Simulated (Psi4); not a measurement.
# SiCNF2 (SMILES N#C[Si](F)F): UBLYP/aug-cc-pVDZ

Aim: the vertical ionisation energy of SiCNF2 at UBLYP/aug-cc-pVDZ, from 2 runs. 

The calculation is run with Psi4 1.11.

6 further runs of the same task are left out: 6 that didn't finish.

### Step 1. Starting point

SiCNF2 has 5 atoms, charge 0, and is taken as a doublet. As SMILES, `N#C[Si](F)F`. The shape is that of a PBE0-D4/def2-TZVP optimisation.

Bond lengths: N1–C2 1.152 Å, C2–Si3 1.842 Å, Si3–F4 1.580 Å, Si3–F5 1.580 Å. Angles: N1–C2–Si3 172.4°, C2–Si3–F4 107.6°, C2–Si3–F5 107.6°, F4–Si3–F5 108.8°.

### Step 2. Energy and forces at UBLYP/aug-cc-pVDZ

job.py reads:

```python
import psi4

psi4.set_memory('2200 MB')
psi4.set_num_threads(1)
psi4.core.set_output_file('output.dat', False)

geom = psi4.geometry("""
0 2
N      2.69493843    -2.08587970     2.57815335
C      1.40406651    -1.07034088     1.14800862
Si    -0.36433920     0.40459036    -1.46170316
F     -3.12863057    -0.72263127    -1.43146754
F     -0.51192681     3.33517764    -0.91141491
units au
symmetry c1
no_reorient
no_com
""")

psi4.set_options({
    'basis': 'aug-cc-pVDZ',
    'reference': 'uks',
    'puream': True,
    'e_convergence': 1e-09,
    'd_convergence': 1e-08,
    'scf_type': 'pk',
    'dft_radial_points': 99,
    'dft_spherical_points': 590,
    'maxiter': 100,
})

e = psi4.gradient('blyp', molecule=geom)
print('gradient / Eh bohr^-1')
print(e.np.round(6))
```

The run is started by

```bash
$ python job.py
```

output.dat:

```text
[...]
  Running in c1 symmetry.
[...]
  Nuclear repulsion =  200.026103029571516
[...]
  Multiplicity = 2
[...]
  Nalpha       = 23
  Nbeta        = 22
[...]
    Number of basis functions: 119
[...]
   @UKS iter   1:  -581.67266202556004   -1.70676e-01   7.57305e-03 ADIIS/DIIS
[...]
   @UKS iter  14:  -582.08572839945305   -1.78488e-11   9.67581e-09 DIIS
[...]
   @S^2 Observed:                7.511401271E-01
[...]
    Orbital Energies [Eh]
    ---------------------
    Alpha Occupied:
       1A    -65.642108     2A    -24.361622     3A    -24.361621
       4A    -14.067309     5A     -9.978279     6A     -5.198182
       7A     -3.619001     8A     -3.618194     9A     -3.617001
      10A     -1.150148    11A     -1.132039    12A     -0.856739
      13A     -0.579964    14A     -0.495249    15A     -0.481620
      16A     -0.446507    17A     -0.420223    18A     -0.416962
      19A     -0.404550    20A     -0.348421    21A     -0.338895
      22A     -0.336091    23A     -0.241667
    Alpha Virtual:
      24A     -0.085849    25A     -0.080569    26A     -0.003485
[...]
  @UKS Final Energy:  -582.08572839945305
   => Energetics <=
    Nuclear Repulsion Energy =            200.0261030295715159
    One-Electron Energy =               -1201.5366884238583225
    Two-Electron Energy =                 473.5521433373295963
    DFT Exchange-Correlation Energy =     -54.1272863424958786
    Empirical Dispersion Energy =           0.0000000000000000
    VV10 Nonlocal Energy =                  0.0000000000000000
    Total Energy =                       -582.0857283994530462
[...]
 Multipole Moments:
 ------------------------------------------------------------------------------------
     Multipole            Electronic (a.u.)      Nuclear  (a.u.)        Total (a.u.)
 ------------------------------------------------------------------------------------
 L = 1.  Multiply by 2.5417464519 to convert [e a0] to [Debye]
 Dipole X            :         10.3476968          -10.5767971           -0.2291003
 Dipole Y            :         -7.8986627            8.1539792            0.2553165
 Dipole Z            :         15.7750008          -16.6146611           -0.8396604
 Magnitude           :                                                    0.9070298
[...]
  -Total Gradient:
     Atom            X                  Y                   Z
    ------   -----------------  -----------------  -----------------
       1       -0.032981047684     0.025863609105    -0.035878266140
       2        0.026609956736    -0.020574887395     0.026647751908
       3       -0.042631243472     0.025154242117     0.018205297665
       4        0.046198944308     0.018465364063    -0.000156630529
       5        0.002761435247    -0.048884889084    -0.008789886511
[...]
```

On the terminal:

```text
gradient / Eh bohr^-1
[[-0.032981  0.025864 -0.035878]
 [ 0.02661  -0.020575  0.026648]
 [-0.042631  0.025154  0.018205]
 [ 0.046199  0.018465 -0.000157]
 [ 0.002761 -0.048885 -0.00879 ]]
```

Wall time 39 s (1 thread of Intel Xeon 6975P-C (Granite Rapids), shared host); peak memory 0.72 GiB.

### Step 3. The singlet cation at the same level

cf2nsi.inp reads:

```
memory 2200 MB

molecule system {
  1 1
  N      1.426100    -1.103800     1.364300
  C      0.743000    -0.566400     0.607500
  Si    -0.192800     0.214100    -0.773500
  F     -1.655600    -0.382400    -0.757500
  F     -0.270900     1.764900    -0.482300
  symmetry c1
}

set globals {
  basis aug-cc-pVDZ
  puream true
  e_convergence 1e-09
  d_convergence 1e-08
  scf_type pk
  dft_radial_points 99
  dft_spherical_points 590
}

e_tot, wfn = gradient('blyp', return_wfn=True)
oeprop(wfn, 'LOWDIN_CHARGES', 'MULLIKEN_CHARGES', 'WIBERG_LOWDIN_INDICES', title='BLYP')
```

The run is started by

```bash
$ psi4 -n 1 cf2nsi.inp cf2nsi.out
```

cf2nsi.out:

```text
[...]
  Running in c1 symmetry.
[...]
  Nuclear repulsion =  200.026103011271232
[...]
  Multiplicity = 1
[...]
  Nalpha       = 22
  Nbeta        = 22
[...]
    Number of basis functions: 119
[...]
   @RKS iter   1:  -581.37740237077253    1.24584e-01   6.83729e-03 DIIS/ADIIS
[...]
   @RKS iter  14:  -581.71458492317583   -1.69393e-11   1.17386e-09 DIIS
[...]
  @RKS Final Energy:  -581.71458492317583
   => Energetics <=
    Nuclear Repulsion Energy =            200.0261030112712319
    One-Electron Energy =               -1189.7717511018831829
    Two-Electron Energy =                 461.7838962027818184
    DFT Exchange-Correlation Energy =     -53.7528330353456738
    Empirical Dispersion Energy =           0.0000000000000000
    VV10 Nonlocal Energy =                  0.0000000000000000
    Total Energy =                       -581.7145849231758348
[...]
 Multipole Moments:
 ------------------------------------------------------------------------------------
     Multipole            Electronic (a.u.)      Nuclear  (a.u.)        Total (a.u.)
 ------------------------------------------------------------------------------------
 L = 1.  Multiply by 2.5417464519 to convert [e a0] to [Debye]
 Dipole X            :         -1.1383164            1.5428249            0.4045085
 Dipole Y            :          1.0161670           -1.0932037           -0.0770367
 Dipole Z            :         -2.2013143            0.7669656           -1.4343487
 Magnitude           :                                                    1.4922861
[...]
  -Total Gradient:
     Atom            X                  Y                   Z
    ------   -----------------  -----------------  -----------------
       1       -0.036720248801     0.029751698020    -0.047409896314
       2        0.024493252971    -0.024550935103     0.068326455766
       3        0.006490425882     0.003646115815    -0.061129810263
       4        0.014050420443     0.012956213371     0.022349007905
       5       -0.008356283027    -0.021779812384     0.017896157685
[...]
  Mulliken Charges: (a.u.)
   Center  Symbol    Alpha    Beta     Spin     Total
       1     N     3.47041  3.47041  0.00000  0.05919
       2     C     2.95138  2.95138  0.00000  0.09725
       3    SI     6.19099  6.19099  0.00000  1.61801
       4     F     4.69361  4.69361  0.00000 -0.38722
       5     F     4.69361  4.69361  0.00000 -0.38722
   Total alpha = 22.00000, Total beta = 22.00000, Total charge =  1.00000
  Lowdin Charges: (a.u.)
   Center  Symbol    Alpha    Beta     Spin     Total
       1     N     3.41720  3.41720  0.00000  0.16561
[...]
```

Wall time 32 s (1 thread of Intel Xeon 6975P-C (Granite Rapids), shared host); peak memory 0.72 GiB.

### Step 4. Outcome

At UBLYP/aug-cc-pVDZ:

| quantity | value |
| --- | --- |
| doublet SiCNF2: total energy | -582.08573 Eh |
| doublet SiCNF2: dipole moment | 2.31 D |
| doublet SiCNF2: HOMO energy (highest over α and β) | -6.58 eV |
| doublet SiCNF2: LUMO energy (lowest over α and β) | -4.93 eV |
| doublet SiCNF2: ⟨S²⟩ | 0.751 |
| doublet SiCNF2: largest force on an atom | 2.837 eV/Å |
| singlet cation: total energy | -581.71458 Eh |
| singlet cation: HOMO energy | -15.22 eV |
| singlet cation: LUMO energy | -13.41 eV |
| singlet cation: HOMO–LUMO gap | 1.81 eV |
| singlet cation: largest force on an atom | 3.940 eV/Å |
| vertical ionisation energy (to the singlet cation) | 10.099 eV |

Removing an electron at fixed nuclei costs 10.10 eV (974 kJ/mol). The largest force (doublet SiCNF2) is 2.84 eV/Å: the shape isn't a stationary point for this species at this level. Only the singlet of the ionised species was computed; a triplet could lie lower. Mulliken charges (singlet cation) run from -0.39 on F4 to +1.62 on Si3; in a basis this large or diffuse they mean little.
